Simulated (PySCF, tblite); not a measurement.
**C3H8Ge2N2: geometry, infrared bands and NMR shifts**

Wanted: the infrared bands and NMR shifts of C3H8Ge2N2 (`N#C/C=C\[N]([GeH3])[GeH3]`), by calculation.

Programs: tblite 0.8.0 and PySCF 2.14.0, with density-fitted response routines of our own. Each step states its level of theory. These are calculated values for one molecule in the gas phase, unless marked as measured. Atoms are numbered from 0 throughout.

### Step 1. The molecule as given

15 atoms, charge 0, multiplicity 1; geometry from: force field or distance geometry start.

Bonds of the start (Å): N0–C1 1.16, C1–C2 1.43, C2–C3 1.35, C3–N4 1.44, N4–Ge5 1.87, N4–Ge6 1.86, C2–H7 1.08, C3–H8 1.08, Ge5–H9 1.54, Ge5–H10 1.55, Ge5–H11 1.55, Ge6–H12 1.56, Ge6–H13 1.55, Ge6–H14 1.55.

### Step 2. Geometry optimisation with GFN2-xTB

Job settings and geometry (Å):

```
{"job": {"kind": "relax", "xc": "GFN2-xTB", "basis": "xTB"}, "charge": 0, "multiplicity": 1}
N      2.426900     0.927500     2.097800
C      2.258800     0.292000     1.139200
C      2.089100    -0.521800    -0.026700
C      0.882400    -0.738300    -0.589300
N     -0.330300    -0.151400    -0.095100
Ge    -0.546100     1.708400    -0.048600
Ge    -1.860600    -1.206600    -0.012300
H      2.953500    -1.014700    -0.435600
H      0.827100    -1.467800    -1.387700
H      0.023300     2.328600    -1.342800
H     -2.049100     2.061000     0.064600
H      0.180400     2.306700     1.184900
H     -3.109100    -0.324800     0.280600
H     -2.048500    -1.957400    -1.355700
H     -1.702300    -2.233400     1.137900
```

Command:

```bash
OMP_NUM_THREADS=1 python probes_run.py task.json out
```

The driver reads the jobs from task.json and runs them one after another.

What it wrote:

```text
step      E/eV     max force
  0    -547.56137    1.739
  1    -547.63783    3.288
  2    -547.67514    2.270
  3    -547.75109    0.648
  4    -547.78789    0.365
  5    -547.81020    0.573
  6    -547.82364    0.348
  7    -547.83470    0.265
  8    -547.84529    0.328
  9    -547.85995    0.405
 10    -547.87219    0.301
 11    -547.87919    0.165
 12    -547.88281    0.162
 13    -547.88648    0.209
 14    -547.89101    0.220
 15    -547.89534    0.234
 16    -547.89907    0.175
 17    -547.90282    0.203
 18    -547.90750    0.250
 19    -547.91357    0.248
 20    -547.92039    0.292
 21    -547.92650    0.214
 22    -547.93138    0.210
 23    -547.93601    0.186
 24    -547.94191    0.241
 25    -547.94953    0.293
 26    -547.95799    0.305
 27    -547.96601    0.267
 28    -547.97290    0.181
 29    -547.97946    0.224
 30    -547.98776    0.252
 31    -547.99977    0.355
 32    -548.01390    0.425
 33    -548.02820    0.353
 34    -548.02592    0.967
 35    -548.04967    0.407
 36    -548.05646    0.263
 37    -548.06648    0.343
 38    -548.07088    0.184
 39    -548.07635    0.169
 40    -548.07983    0.148
 41    -548.08299    0.126
 42    -548.08628    0.152
 43    -548.08865    0.097
 44    -548.09001    0.098
 45    -548.09078    0.085
 46    -548.09158    0.087
 47    -548.09287    0.098
 48    -548.09447    0.141
 49    -548.09604    0.151
 50    -548.09724    0.120
 51    -548.09817    0.087
 52    -548.09891    0.065
 53    -548.09937    0.047
 54    -548.09963    0.033
 55    -548.09985    0.037
 56    -548.10013    0.063
 57    -548.10047    0.080
 58    -548.10076    0.066
 59    -548.10089    0.033
 60    -548.10096    0.022
 61    -548.10105    0.030
 62    -548.10119    0.047
 63    -548.10140    0.065
 64    -548.10162    0.058
 65    -548.10179    0.034
 66    -548.10191    0.025
 67    -548.10204    0.040
 68    -548.10219    0.046
 69    -548.10234    0.036
 70    -548.10246    0.027
 71    -548.10257    0.027
 72    -548.10270    0.035
 73    -548.10286    0.042
 74    -548.10304    0.032
 75    -548.10321    0.031
 76    -548.10337    0.028
 77    -548.10353    0.040
 78    -548.10370    0.040
 79    -548.10388    0.037
 80    -548.10408    0.047
 81    -548.10437    0.057
 82    -548.10476    0.075
 83    -548.10520    0.070
 84    -548.10552    0.053
 85    -548.10575    0.033
 86    -548.10595    0.044
 87    -548.10620    0.081
 88    -548.10653    0.074
 89    -548.10689    0.119
 90    -548.10720    0.040
 91    -548.10743    0.047
 92    -548.10761    0.025
 93    -548.10776    0.024
 94    -548.10790    0.023
 95    -548.10800    0.021
 96    -548.10810    0.027
 97    -548.10815    0.045
 98    -548.10822    0.022
 99    -548.10831    0.026
100    -548.10838    0.027
101    -548.10845    0.065
102    -548.10852    0.032
103    -548.10864    0.027
104    -548.10880    0.019
105    -548.10887    0.026
106    -548.10894    0.017
107    -548.10899    0.014
108    -548.10905    0.016
109    -548.10911    0.018
110    -548.10916    0.016
111    -548.10920    0.011
112    -548.10922    0.012
113    -548.10925    0.019
114    -548.10930    0.027
115    -548.10936    0.031
116    -548.10944    0.030
117    -548.10952    0.027
118    -548.10960    0.020
119    -548.10968    0.029
120    -548.10976    0.060
121    -548.10989    0.066
122    -548.11007    0.035
123    -548.11038    0.047
124    -548.11053    0.047
125    -548.11083    0.077
126    -548.11104    0.066
127    -548.11127    0.054
128    -548.11161    0.059
129    -548.11226    0.088
130    -548.11293    0.133
131    -548.11311    0.165
132    -548.11410    0.103
133    -548.11453    0.070
134    -548.11520    0.083
135    -548.11550    0.052
136    -548.11581    0.044
137    -548.11659    0.105
138    -548.11710    0.148
139    -548.11810    0.093
140    -548.11906    0.061
141    -548.11953    0.063
142    -548.12009    0.082
143    -548.12060    0.055
144    -548.12106    0.050
145    -548.12138    0.048
146    -548.12215    0.056
147    -548.12281    0.064
148    -548.12317    0.055
149    -548.12333    0.050
150    -548.12349    0.022
151    -548.12358    0.023
152    -548.12365    0.017
153    -548.12370    0.019
154    -548.12375    0.018
155    -548.12378    0.014
156    -548.12383    0.021
157    -548.12388    0.030
158    -548.12393    0.021
159    -548.12395    0.008
```

Along the way: (not every step is listed)

```csv
step,energy from step 0 (eV),largest force (eV/Å)
0,0.0000,1.7388
1,-0.0765,3.2884
2,-0.1138,2.2700
3,-0.1897,0.6478
4,-0.2265,0.3650
5,-0.2488,0.5728
6,-0.2623,0.3475
7,-0.2733,0.2655
8,-0.2839,0.3282
22,-0.3700,0.2103
36,-0.4951,0.2633
50,-0.5359,0.1203
64,-0.5403,0.0583
78,-0.5423,0.0398
92,-0.5462,0.0247
106,-0.5476,0.0173
120,-0.5484,0.0604
134,-0.5538,0.0828
148,-0.5618,0.0550
154,-0.5624,0.0183
155,-0.5624,0.0142
156,-0.5625,0.0211
157,-0.5625,0.0299
158,-0.5626,0.0215
159,-0.5626,0.0081
```

Close pairs (by a distance rule), those that changed most:

```csv
bond,before (Å),after (Å),change (Å)
C3–N4,1.435,1.359,-0.076
Ge5–H11,1.552,1.488,-0.063
Ge6–H12,1.556,1.498,-0.058
Ge5–H9,1.544,1.489,-0.055
Ge6–H14,1.550,1.498,-0.052
Ge6–H13,1.550,1.500,-0.051
C1–C2,1.432,1.391,-0.041
Ge5–H10,1.548,1.509,-0.039
```

The end geometry stands in the next job.

### Step 3. Infrared spectrum with GFN2-xTB

Job settings and geometry (Å):

```
{"job": {"kind": "ir", "xc": "GFN2-xTB", "basis": "xTB"}, "charge": 0, "multiplicity": 1}
N      2.634579     1.710125     0.946884
C      2.391081     0.729496     0.390828
C      2.082088    -0.467817    -0.246112
C      0.812056    -0.885536    -0.422461
N     -0.334762    -0.235093    -0.092303
Ge    -0.455514     1.520605     0.557869
Ge    -1.944941    -1.126864    -0.257337
H      2.907123    -1.082028    -0.571812
H      0.661410    -1.861398    -0.880839
H      0.210397     2.444329    -0.401726
H     -1.948811     1.731391     0.507580
H      0.005314     1.586871     1.971437
H     -2.828419    -0.366206    -1.197779
H     -1.607205    -2.488892    -0.786391
H     -2.588811    -1.200994     1.093318
```

What it wrote:

```text
mode    cm-1     km/mol
  1      18.6      3.56
  2      90.7      4.49
  3     102.8     15.33
  4     142.3      4.04
  5     151.8      1.59
  6     162.5      6.00
  7     276.9      0.69
  8     306.7      0.24
  9     317.5      7.16
 10     410.1     17.56
 11     518.3      0.99
 12     528.0      7.97
 13     538.5      1.77
 14     553.0    206.17
 15     598.2    163.50
 16     630.0    169.30
 17     706.9     28.81
 18     753.7    236.55
 19     768.6    194.84
 20     794.4    127.08
 21     800.0    183.85
 22     827.9     70.63
 23     834.4    171.13
 24     860.2    147.94
 25     888.3      0.83
 26    1005.8     30.41
 27    1123.6     88.97
 28    1287.3    154.20
 29    1382.6     38.58
 30    1625.6    492.34
 31    1929.8    182.76
 32    1946.3    132.86
 33    2031.0    369.15
 34    2041.0    373.29
 35    2053.8    339.79
 36    2105.0    448.12
 37    2326.0    315.87
 38    2964.4     54.19
 39    3086.9     12.14
```

Which atoms move in the most intense modes:

```csv
cm⁻¹,km/mol,atoms
553,206.2,"H14 24 %, H11 21 %, H12 17 %, N4 14 %"
754,236.6,"H9 33 %, H11 30 %, H10 28 %"
1626,492.3,"C3 54 %, C2 39 %"
2031,369.1,"H14 52 %, H12 45 %"
2041,373.3,"H13 46 %, H12 17 %, H14 14 %, H9 11 %"
2054,339.8,"H9 36 %, H11 32 %, H13 10 %, H10 10 %"
2105,448.1,"H11 52 %, H9 45 %"
2326,315.9,"C1 61 %, N0 38 %"
```

### Step 4. Shielding tensors: PBE0/pcSseg-1

Same as in step 3 but for these lines:

```diff
@@ -1,2 +1,2 @@
-{"job": {"kind": "ir", "xc": "GFN2-xTB", "basis": "xTB"}, "charge": 0, "multiplicity": 1}
+{"job": {"kind": "nmr", "xc": "PBE0", "basis": "pcSseg-1"}, "charge": 0, "multiplicity": 1}
 N      2.634579     1.710125     0.946884
```

Method: GIAO PBE0/pcSseg-1 NMR shielding, non-relativistic, gas phase.

What it wrote:

```text
coarse grid: 60392 points
cycle   1  E = -4381.2179486610  dE = -4.085e-01  |g| = 1.258e+00  |ddm| = 3.917e+00
cycle   2  E = -4381.0813375363  dE =  1.366e-01  |g| = 1.430e+00  |ddm| = 1.563e+00
cycle   3  E = -4381.2984861384  dE = -2.171e-01  |g| = 4.500e-01  |ddm| = 1.184e+00
cycle   4  E = -4381.3398780159  dE = -4.139e-02  |g| = 1.153e-01  |ddm| = 3.586e-01
cycle   5  E = -4381.3421246643  dE = -2.247e-03  |g| = 2.146e-02  |ddm| = 8.972e-02
cycle   6  E = -4381.3422089443  dE = -8.428e-05  |g| = 7.782e-03  |ddm| = 1.819e-02
cycle   7  E = -4381.3422194147  dE = -1.047e-05  |g| = 2.908e-03  |ddm| = 8.297e-03
cycle   8  E = -4381.3422215175  dE = -2.103e-06  |g| = 7.260e-04  |ddm| = 3.005e-03
final grid: 124664 points
cycle   9  E = -4381.3422288535  dE =  2.445e-07  |g| = 1.328e-03  |ddm| = 2.612e-03
cycle  10  E = -4381.3422273905  dE =  1.463e-06  |g| = 2.781e-03  |ddm| = 3.393e-03
cycle  11  E = -4381.3422292783  dE = -1.888e-06  |g| = 2.802e-04  |ddm| = 2.341e-03
cycle  12  E = -4381.3422292946  dE = -1.632e-08  |g| = 4.332e-05  |ddm| = 2.058e-04
cycle  13  E = -4381.3422292950  dE = -3.838e-10  |g| = 1.613e-05  |ddm| = 4.931e-05
converged SCF energy = -4381.3422292950

GIAO shielding tensors (ppm)
atom      isotropic    diamagn.    paramagn.     s11        s22        s33       span
  0 N      -65.415     341.565    -406.980   -258.866   -138.612    201.234    460.100
  1 C       58.305     262.433    -204.128    -53.506    -50.273    278.692    332.198
  2 C      115.842     256.682    -140.840     43.440    147.930    156.157    112.717
  3 C       20.740     249.629    -228.889    -94.706     32.385    124.541    219.247
  4 N      188.640     340.241    -151.601    105.162    222.646    238.112    132.951
  5 Ge    1476.364    2758.578   -1282.213   1368.300   1447.596   1613.197    244.898
  6 Ge    1422.018    2756.605   -1334.586   1274.811   1358.036   1633.208    358.397
  7 H       27.676      28.335      -0.658     23.858     28.000     31.171      7.314
  8 H       25.019      31.581      -6.563     20.957     24.030     30.068      9.111
  9 H       25.951      31.411      -5.460     19.259     22.030     36.564     17.305
 10 H       27.372      30.934      -3.562     19.517     25.295     37.304     17.787
 11 H       25.934      31.669      -5.735     19.251     21.769     36.783     17.532
 12 H       27.011      29.589      -2.578     19.894     23.070     38.069     18.174
 13 H       27.225      29.517      -2.292     20.646     22.948     38.082     17.435
 14 H       26.995      29.521      -2.525     19.816     23.097     38.073     18.258
```

Run time: 2.4 min. Hardware: 1 thread of Intel Xeon at 2.50GHz, shared host; peak memory 1 GiB.

Shifts follow as δ = σ(reference) − σ, with reference shieldings (ppm) from runs at the same level and on the same kind of geometry: ¹H TMS 31.72, ¹³C TMS 186.9, ¹⁵N NH3 267.7, ⁷³Ge GeMe4 1331. The references are single molecules in the gas phase, so shifts against H2O, NH3, PH3, H3PO4 or CFCl3 are not on the usual liquid scales and can be off by tens of ppm. Atoms listed in one row are averaged.

```csv
atoms,environment,σ (ppm),δ (ppm)
C3,alkene carbon bearing nitrogen,20.7,166.2
C1,nitrile carbon,58.3,128.6
C2,β carbon of an enol-ether or enamine type C=C,115.8,71.1
H8,hydrogen on an alkene carbon bearing nitrogen,25.02,6.70
"H9, H10, H11, H12, H13, H14",hydrogen on a germanium bonded to N,26.75,4.97
H7,hydrogen on a β carbon of an enol-ether or enamine type C=C,27.68,4.04
N0,nitrile nitrogen,-65.4,333.1
N4,enamine nitrogen,188.6,79.1
"Ge5, Ge6","germanium bonded to N, 3 H",1449,-118
```

The run also stored atomic charges by several schemes (e):

```csv
atoms,Mulliken,IAO,Hirshfeld,ESP fit
N0,-0.29,-0.28,-0.23,-0.55
C1,0.07,0.13,0.06,0.61
C2,-0.20,-0.33,-0.11,-0.76
C3,0.26,0.03,0.02,0.24
N4,-1.07,-0.61,-0.22,-0.40
"Ge5, Ge6",0.46,0.62,0.36,0.38
```

Mayer bond orders: N0–C1 2.91, C1–C2 1.10, C2–C3 1.67, C3–N4 1.14, N4–Ge5 0.66, N4–Ge6 0.75.

The fields below are evaluated on a grid from the run's orbitals.

Frontier orbitals at PBE0/pcSseg-1, with the share of their density that lies nearest to each atom:

```csv
orbital,energy (eV),lies on
HOMO,-6.48,C2 30 %; N4 27 %; N0 17 %
LUMO,-0.70,"C3 31 %; N0 15 %; C1, C2 about 12 % each"
```

ELF in a plane through or near 10 of the atoms.

Values, 10 rows by 14 columns:
```
0.00 0.00 0.00 0.00 0.00 0.00 0.00 0.00 0.00 0.00 0.00 0.00 0.00 0.00
0.00 0.00 0.00 0.00 0.00 0.00 0.01 0.02 0.20 0.04 0.00 0.00 0.00 0.00
0.00 0.00 0.01 0.02 0.00 0.10 0.27 0.38 0.99 0.98 0.01 0.00 0.00 0.00
0.00 0.06 0.78 0.88 0.33 0.18 0.29 0.55 0.95 0.66 0.01 0.01 0.00 0.00
0.00 0.18 0.79 0.38 0.83 0.12 0.28 0.69 0.27 0.21 0.38 0.15 0.01 0.00
0.00 0.04 0.39 0.68 0.24 0.47 0.30 0.44 0.84 0.68 0.32 0.22 0.01 0.00
0.00 0.00 0.02 0.09 0.57 0.25 0.31 0.55 0.09 0.57 0.82 0.37 0.01 0.00
0.00 0.00 0.00 0.92 1.00 0.59 0.51 1.00 0.08 0.99 1.00 0.91 0.01 0.00
0.00 0.00 0.00 0.11 0.64 0.04 0.02 0.55 0.01 0.17 0.35 0.02 0.00 0.00
0.00 0.00 0.00 0.00 0.00 0.00 0.00 0.00 0.00 0.00 0.00 0.00 0.00 0.00
```
The map spans 11.5 Å across and 9.9 Å up, centred on the molecule. Atoms in the plane (x, y in Å): N0 (-3.1, 0.9), C1 (-2.5, -0.1), C2 (-1.8, -1.2), C3 (-0.4, -1.2), N4 (0.4, -0.1), Ge5 (-0.1, 1.7), Ge6 (2.2, -0.4), H7 (-2.3, -2.2), H8 (0.1, -2.2), H13 (2.4, -1.9).

On the surface of density 0.002 e/bohr³ the electrostatic potential runs from -1.91 V near N0 to 1.61 V near H13.

### Step 5. Summary of results

```
                                                                  quantity                   value
                                 strongest single infrared mode (GFN2-xTB)   1626 cm⁻¹, 492 km/mol
                                              zero-point energy (GFN2-xTB)           56.5 kcal/mol
                                    ¹³C shifts against TMS (PBE0/pcSseg-1)  166.2, 128.6, 71.1 ppm
    ¹H shifts against TMS (PBE0/pcSseg-1, means over atoms taken as alike)    6.70, 4.97, 4.04 ppm
                                    ¹⁵N shifts against NH3 (PBE0/pcSseg-1)         333.1, 79.1 ppm
⁷³Ge shifts against GeMe4 (PBE0/pcSseg-1, means over atoms taken as alike)                -118 ppm
                                     surface potential, least and greatest      -1.91 V and 1.61 V
```

In words: The optimisation took 159 steps and gained 0.563 eV; among the close pairs (by a distance rule), C3–N4 changed most, from 1.435 to 1.359 Å. All 39 modes are real, so the xTB geometry is a minimum. The strongest single mode, at 1626 cm⁻¹, moves mainly C3 and C2. Unscaled tight-binding wavenumbers are off by several per cent, some by more. Its intensities can rank the bands wrongly. The most deshielded carbon is C3 (alkene carbon bearing nitrogen), at 166.2 ppm: an sp2 carbon further deshielded by the attached heteroatom. H8 (hydrogen on an alkene carbon bearing nitrogen) lies farthest downfield among hydrogen, at 6.70 ppm; olefinic region. At PBE0/pcSseg-1: The largest span, 460 ppm, is at N0, where the paramagnetic term is -407 ppm. At PBE0/pcSseg-1, counted by nearest atom on the grid, the HOMO lies on C2 30 %; N4 27 %, the LUMO on C3 31 %; N0 15 %. Spin-orbit coupling is left out, which matters for shieldings and couplings at and beside the heavy atoms.
